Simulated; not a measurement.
# CrAuS2 (R3m): how the settings move a single-point run, part 2 of 2

Question: which choices in the input matter for CrAuS2 (R3m)?

Reference level DFT PBE, scalar-relativistic, plane waves, PAW.

## 4. Variant: xc_grid 4, mixing.algorithm msr1, mixing.beta 0.7, mixing.ndim 16

input.yaml

```yaml
crystal:
  lattice:
    - [1.7411498746, 1.0052533488, 7.1543297192]
    - [-1.7411498746, 1.0052533488, 7.1543297192]
    - [0.0, -2.0105066976, 7.1543297192]
  atoms:
    - { symbol: Cr, position: [0.3332666667, 0.3332666667, 0.3332666667], spin: 3.0 }
    - { symbol: S, position: [0.9403, 0.9403, 0.9403] }
    - { symbol: S, position: [0.7253, 0.7253, 0.7253] }
    - { symbol: Au, position: [0.8327, 0.8327, 0.8327] }
basis:
  ecutwfc: 420
  ecutrho_ratio: 4
  xc_grid: 4
kpoints:
  mp_grid: { grid: [12, 12, 12] }
hamiltonian:
  xc: pbe
scf:
  occupations: { method: gaussian, width: 0.05 }
  mixing: { algorithm: msr1, beta: 0.7, ndim: 16 }
output:
  forces: true
  stress: true
  write_density: true
  write_potential: true
  elf: true
  volumetric_format: npy
magnetization:
  spin_polarized: true
```

Command:

```console
dft run input.yaml --threads 4 --pin off --max-ram 9216MiB --backend cpu --events-out ev --progress --plain --runs-dir out
```

Standard output:

```text
Warning: RAYON_NUM_THREADS=4 ignored (pool sized by the plan → 4); use --threads N
basis.fft_grid_basis auto: the FFT boxes are laid along the combinations [[1, -1, 0], [0, 1, 0], [0, -1, 1]] of the cell's own vectors, 3.482, 7.431 and 3.482 Å long. The dense box has 24×50×24 points. Along the cell's own vectors, as sized, it would have 50×50×50, 4.34 times as many. Of the 6 symmetry operations that the crystal satisfies within crystal.symmetry.tolerance (time reversal apart; of a slab, those that keep its plane) the dense box along the cell's own vectors carries 6, and the one as laid loses 4 of those. basis.fft_grid_basis: typed keeps the cell's own vectors: state it where this run's energies or levels are differenced outside the engine with another run's, or held beside a run that keeps those vectors. Those combinations have planes normal to reciprocal vector 3, as the cell's own vectors have. Each planar average written beside output.write_density, output.write_potential has a row for each plane of the box: 24. The volumetric files lie along those combinations, not along the cell's own vectors: a cube or XSF file states them, and fields.json those of NumPy files.
Engine: dft, x86_64-unknown-linux-gnu
Pseudopotentials: kind: paw
Pseudopotential: Cr, paw, valence charge 14, recommended cutoff 420 eV (normal), Cr.paw
Pseudopotential: S, paw, valence charge 6, recommended cutoff 420 eV (normal), S.paw
Pseudopotential: Au, paw, valence charge 19, recommended cutoff 420 eV (normal), Au.paw
Functional definition: PBE
  parameter kappa = 0.804
  parameter beta = 0.06672455060314922
  exchange = pbe_x(kappa = kappa, mu = beta*pi^2/3)
  correlation = pbe_c(beta = beta)
Crystal: 4 atoms, lattice volume = 75.133 Å³
Basis set: ecut = 420 eV, 1451 PW (Γ), FFT grids on a1−a2, a2, −a2+a3, exchange–correlation on 96×200×96 points (64 copies of the dense FFT grid, shifted against one another)
Bands: 29, of which v1, the nominal top of the filled ones, is band 23 counted from 1 (22 counted from 0)
Symmetry: 6 space group operations
Space group: R3m (ITA 160), of the structure as read, at distance tolerance 4.2e-5 Å
Magnetic group: BNS 160.65 (UNI 1295), of the structure as read, at distance tolerance 4.2e-5 Å
k-points: 189 of 1728 (time reversal used)
Non-local potential: Cr, projectors of the file, l = 0: 3, l = 1: 2, l = 2: 3, l = 3: 1
Non-local potential: S, projectors of the file, l = 0: 2, l = 1: 2, l = 2: 2
Non-local potential: Au, projectors of the file, l = 0: 3, l = 1: 2, l = 2: 2, l = 3: 1
PAW form: soft (Blöchl's): semilocal exchange-correlation on the pseudo side does not see the compensation charge
PAW one-centre angular grid: Cr, 590 points (default); XC on 64 Gauss nodes
PAW one-centre angular grid: S, 110 points (default); XC on 64 Gauss nodes
PAW one-centre angular grid: Au, 590 points (default); XC on 64 Gauss nodes
Initial density: superposition of atomic densities (chi_scale 0.1, normalization cell, long waves kept (reshape's long-wave potential 0.32 eV rms))
Starting moments: Σ|m| = 3 μB on 1 of 4 sites
Initial wavefunctions: pseudopotential atomic-orbital guess
Functional: x = pbe(κ = 0.804, μ = 0.2195149727645171), c = pbe(β = 0.06672455060314922)
SCF iter   1: F=—  HF=-18340.103016 eV  |F-HF|=—  |Δ(HF+E_count)|=         —  Δρ=8.71e-2 (↑8.71e-2 ↓8.57e-2)  dr2=6.73e1  dr2_m=5.09e-1  M=1.675 μB ∫|m|=2.183 μB  β_m=0.70  ethr=3.10e-3  ⟨swp⟩=5.8  Hψ=46501  notcnv=0
Mixer restart at iter 1: flushing history
preconditioner: auto → Kerker (q_TF=auto, 2.505 Å⁻¹)  [metal: Δε(μ)=0.001 eV  Ē_g=7.877 eV  σ=0.050 eV  W_gap=0.01  n_scr=22 (ndim 16)  ℏωp=23.1 eV  f_vac=0.000  D(μ)=3.14/eV (n_scr^D=30)]
spin=Collinear: Kerker preconditioning applied to the charge; magnetization (m = ρ↑ − ρ↓) channel mixes plain (no charge-response kernel on spin).
SCF iter   2: F=—  HF=-18334.494988 eV  |F-HF|=—  |Δ(HF+E_count)|=    5.61e0  Δρ=5.06e-2 (↑4.80e-2 ↓5.06e-2)  dr2=5.97e0  dr2_m=4.69e-1  M=2.997 μB ∫|m|=3.105 μB  β_m=0.55  ethr=3.10e-3  ⟨swp⟩=4.0  Hψ=31916  notcnv=0  defer=511
preconditioner: auto → none  [insulator: Δε(μ)=0.067 eV  Ē_g=8.404 eV  σ=0.050 eV  W_gap=0.65  n_scr=22 (ndim 16)  ℏωp=23.1 eV  f_vac=0.000  D(μ)=0.12/eV (n_scr^D=0)  ε∞_Penn≈8.5]
SCF iter   3: F=—  HF=-18334.344724 eV  |F-HF|=—  |Δ(HF+E_count)|=   1.50e-1  Δρ=3.30e-2 (↑2.60e-2 ↓3.30e-2)  dr2=1.14e1  dr2_m=4.91e-2  M=2.806 μB ∫|m|=2.976 μB  β_m=0.45  ethr=3.10e-3  ⟨swp⟩=4.7  Hψ=28698  notcnv=0  defer=480
SCF iter   4: F=—  HF=-18333.295389 eV  |F-HF|=—  |Δ(HF+E_count)|=    1.05e0  Δρ=2.19e-2 (↑2.19e-2 ↓2.01e-2)  dr2=7.42e-1  dr2_m=2.17e-1  M=2.996 μB ∫|m|=3.155 μB  β_m=0.50  ethr=3.10e-3  ⟨swp⟩=4.1  Hψ=21852  notcnv=0  defer=494
SCF iter   5: F=—  HF=-18333.233659 eV  |F-HF|=—  |Δ(HF+E_count)|=   6.17e-2  Δρ=1.31e-2 (↑8.54e-3 ↓1.31e-2)  dr2=2.40e-1  dr2_m=5.88e-2  M=3.000 μB ∫|m|=3.165 μB  β_m=0.75  ethr=1.65e-3  ⟨swp⟩=2.1  Hψ=15959  notcnv=0  defer=505
SCF iter   6: F=—  HF=-18333.310292 eV  |F-HF|=—  |Δ(HF+E_count)|=   7.66e-2  Δρ=8.71e-3 (↑8.71e-3 ↓7.56e-3)  dr2=2.63e-1  dr2_m=1.35e-3  M=3.000 μB ∫|m|=3.241 μB  β_m=0.60  ethr=5.32e-4  ⟨swp⟩=3.2  Hψ=23502  notcnv=0  defer=506
SCF iter   7: F=—  HF=-18333.280517 eV  |F-HF|=—  |Δ(HF+E_count)|=   2.98e-2  Δρ=3.11e-3 (↑2.62e-3 ↓3.11e-3)  dr2=4.56e-2  dr2_m=4.85e-4  M=3.000 μB ∫|m|=3.220 μB  β_m=0.53  ethr=5.32e-4  ⟨swp⟩=2.2  Hψ=17481  notcnv=0  defer=528
SCF iter   8: F=—  HF=-18333.275728 eV  |F-HF|=—  |Δ(HF+E_count)|=   4.79e-3  Δρ=1.53e-3 (↑1.22e-3 ↓1.53e-3)  dr2=1.20e-2  dr2_m=3.24e-4  M=3.000 μB ∫|m|=3.213 μB  β_m=0.48  ethr=1.01e-4  ⟨swp⟩=2.6  Hψ=16288  notcnv=0  defer=528
SCF iter   9: F=—  HF=-18333.273549 eV  |F-HF|=—  |Δ(HF+E_count)|=   2.18e-3  Δρ=3.17e-4 (↑3.17e-4 ↓2.57e-4)  dr2=2.48e-4  dr2_m=2.66e-5  M=3.000 μB ∫|m|=3.210 μB  β_m=0.72  ethr=2.67e-5  ⟨swp⟩=2.0  Hψ=15300  notcnv=0  defer=528
SCF iter  10: F=—  HF=-18333.273521 eV  |F-HF|=—  |Δ(HF+E_count)|=   2.89e-5  Δρ=7.78e-5 (↑7.78e-5 ↓3.65e-5)  dr2=5.11e-6  dr2_m=1.24e-6  M=3.000 μB ∫|m|=3.210 μB  β_m=0.78  ethr=5.52e-7  ⟨swp⟩=2.3  Hψ=16783  notcnv=0  defer=527
SCF iter  11: F=—  HF=-18333.273617 eV  |F-HF|=—  |Δ(HF+E_count)|=   9.63e-5  Δρ=2.65e-5 (↑2.65e-5 ↓1.37e-5)  dr2=1.46e-6  dr2_m=8.56e-8  M=3.000 μB ∫|m|=3.210 μB  β_m=0.69  ethr=1.13e-8  ⟨swp⟩=2.0  Hψ=16397  notcnv=0  defer=527
SCF iter  12: F=—  HF=-18333.273618 eV  |F-HF|=—  |Δ(HF+E_count)|=   7.69e-7  Δρ=1.07e-5 (↑1.07e-5 ↓4.16e-6)  dr2=1.53e-7  dr2_m=1.77e-8  M=3.000 μB ∫|m|=3.210 μB  β_m=0.75  ethr=3.24e-9  ⟨swp⟩=2.0  Hψ=15921  notcnv=0  defer=527
SCF iter  13: F=—  HF=-18333.273618 eV  |F-HF|=—  |Δ(HF+E_count)|=   2.02e-7  Δρ=1.44e-6 (↑1.29e-6 ↓1.44e-6)  dr2=6.96e-9  dr2_m=3.74e-10  M=3.000 μB ∫|m|=3.210 μB  β_m=0.72  ethr=3.39e-10  ⟨swp⟩=2.0  Hψ=17577  notcnv=0  defer=527
SCF iter  14: F=-18333.273618 eV  HF=-18333.273618 eV  |F-HF|=2.22e-10  |Δ(HF+E_count)|=   3.76e-9  Δρ=5.57e-7 (↑5.57e-7 ↓4.86e-7)  dr2=4.04e-10  dr2_m=1.18e-10  M=3.000 μB ∫|m|=3.210 μB  ethr=1.55e-11  ⟨swp⟩=11.9  Hψ=71505  notcnv=0
SCF 1 converged in 14 iterations: F = -18333.273618 eV  dr2 = 4.04e-10
SCF converged after 14 iterations
Magnetization: 3.0000 μB (24.0000 up, 21.0000 down)
Absolute magnetization: 3.2109 μB (∫|ρ↑−ρ↓|, with the PAW one-centre terms)
Spin contamination: 0.0483 ħ² per cell (⟨S²⟩ above its minimum at these occupations)
Per-site moments (μB) at R_I (Å): [(2.6083885402215525, 0.9787146808979713), (-0.024598159028990187, 0.9526347737600764), (-0.026088150714220982, 0.9508640771545748), (0.0053731386736302475, 0.9508640771545748)]
Free energy (F): -18333.273618 eV
Harris-Foulkes:  -18333.273618 eV  (|F-HF|=2.22e-10)
Internal energy: -18333.273618 eV  (E = F + TS)
E sigma→0 (E₀):  -18333.273618 eV
Fermi energy:    10.532456 eV
--- Per-component energies (eV) ---
  E_band       = -613.908569
  E_kinetic    = 1162.616973
  E_local      = -4624.787206  (includes V_loc(G=0)·N_el)
  E_nonlocal   = 211.806825
  E_hartree    = 1938.808062
  E_xc         = -561.461474
  E_vxc        = -627.561426  (∫ρ·V_xc dr)
  E_paw        = -12104.510807  (= ΣΔE_a)
  E_vpaw       = -613.601330  (= ΣTr[D̂ρ^β])
  E_aug_tail   = 0.001780  (compensation charges beyond the density's cutoff)
  E_ewald      = -4355.747771
  E_smearing   = -0.000000  (= −TS)
  E_closure    = 0.000000  (closes the sum)
  Σ components = -18333.273618   (vs F -18333.273618, Δ=0.00e0)
--- Forces (eV/Å), atoms counted from 1 ---
  atom   1  Cr    -0.00000000    -0.00000000    -0.12877171
  atom   2  S      0.00000000     0.00000000     0.10321688
  atom   3  S     -0.00000000    -0.00000000    -0.01844050
  atom   4  Au     0.00000000     0.00000000     0.04399023
  max |Σ_I F_I| component: 5.11e-6 eV/Å
--- Stress (GPa, compression-positive) ---
        2.610933       0.000000       0.000000
        0.000000       2.610933       0.000000
        0.000000       0.000000       1.566737
  P = ⅓ Tr σ = 2.2629 GPa (22.629 kbar)
--- Band table (eV; the first three rows and the last of 378) ---
  k-point 0 ↑: bands = ["-94.4607", "-62.3731", "-46.2482", "-45.7446", "-45.7446", "-33.7423", "-33.7173", "-33.7173", "-4.2301", "-2.5168", "2.7583", "5.8397", "6.1275", "6.1275", "7.2374", "7.2374", "7.4162", "7.4162", "8.0724", "8.6289", "8.9618", "8.9618", "9.5950", "9.5950", "13.0686", "13.0686", "13.1207", "15.4617", "17.9173"]
  k-point 1 ↑: bands = ["-94.4606", "-62.3730", "-46.2481", "-45.7456", "-45.7449", "-33.7420", "-33.7194", "-33.7178", "-4.1587", "-2.4959", "2.8243", "5.9250", "5.9475", "6.1417", "7.2102", "7.2871", "7.3251", "7.4265", "8.2184", "8.5773", "8.7242", "8.7503", "9.5959", "9.7945", "12.7209", "12.9607", "13.2094", "15.9363", "18.0952"]
  k-point 2 ↑: bands = ["-94.4606", "-62.3726", "-46.2478", "-45.7481", "-45.7456", "-33.7411", "-33.7250", "-33.7192", "-3.9535", "-2.4402", "3.0082", "5.5558", "6.1489", "6.1780", "7.0985", "7.1605", "7.3990", "7.4652", "7.8862", "8.3816", "8.4185", "8.8544", "9.6201", "10.0311", "12.1913", "12.7265", "13.3593", "16.5944", "17.8898"]
  k-point 188 ↓: bands = ["-94.4615", "-59.4904", "-46.2485", "-45.7462", "-45.7462", "-30.9665", "-30.8504", "-30.8504", "-3.9026", "-2.9869", "4.9378", "5.0747", "5.9457", "6.7448", "6.7448", "7.2360", "7.2360", "7.2530", "7.2530", "10.2714", "10.2714", "11.5424", "11.5424", "12.2335", "13.6985", "13.6985", "13.7623", "16.5950", "17.1572"]
```

Wall time 26 s (4 threads of Intel Xeon 6975P-C (Granite Rapids), shared host); peak memory 0.93 GiB.

Changing the numerical grids and mixing hardly moves the energy: 0.0 meV/atom.

## 5. Comparison

The summary covers parts 1 to 2.

```tsv
run	ending	energy change	pressure (GPa)	gap (eV)	abs. moment (μB)	force (eV/Å)	cycles	time
reference	converged	0	2.3	0.33	3.21	0.13	14	17 s
1: mp_grid.grid [18, 18, 18]	converged	0.0 meV/atom	2.3	0.33	3.21	0.13	14	48 s
2: xc_grid 4, mixing.algorithm msr1, mixing.beta 0.7, mixing.ndim 16	converged	0.0 meV/atom	2.3	0.33	3.21	0.13	14	26 s
```

Times don't compare one to one where runs were asked for different outputs or read a saved state (see the inputs); cycles may leave out searches for a lower state.

Residual by cycle in the longest SCF loop of each run; runs are numbered as in the table. The quantity is the density residual dr2, in eV.

```tsv
cycle	reference	run 1	run 2
1	93.8	93.4	67.3
2	9.77	9.73	5.97
3	3.64	3.66	11.4
5	0.152	0.151	0.24
6	0.0296	0.0295	0.263
7	0.0116	0.0116	0.0456
8	8.2e-4	9.5e-4	0.012
9	1.1e-4	1.3e-4	2.5e-4
10	1.1e-5	1.5e-5	5.1e-6
12	8.5e-7	7.4e-7	1.5e-7
13	7.5e-8	5.2e-8	7.0e-9
14	1.6e-8	1.2e-8	4.0e-10
```

Of the converged runs whose energies compare with the reference's, none moves it noticeably. The gap of the reference lacks spin-orbit coupling, though the cell holds Au.

These are semilocal Kohn-Sham gaps, which aren't the measured quantity. Such gaps usually fall short of the measured ones.
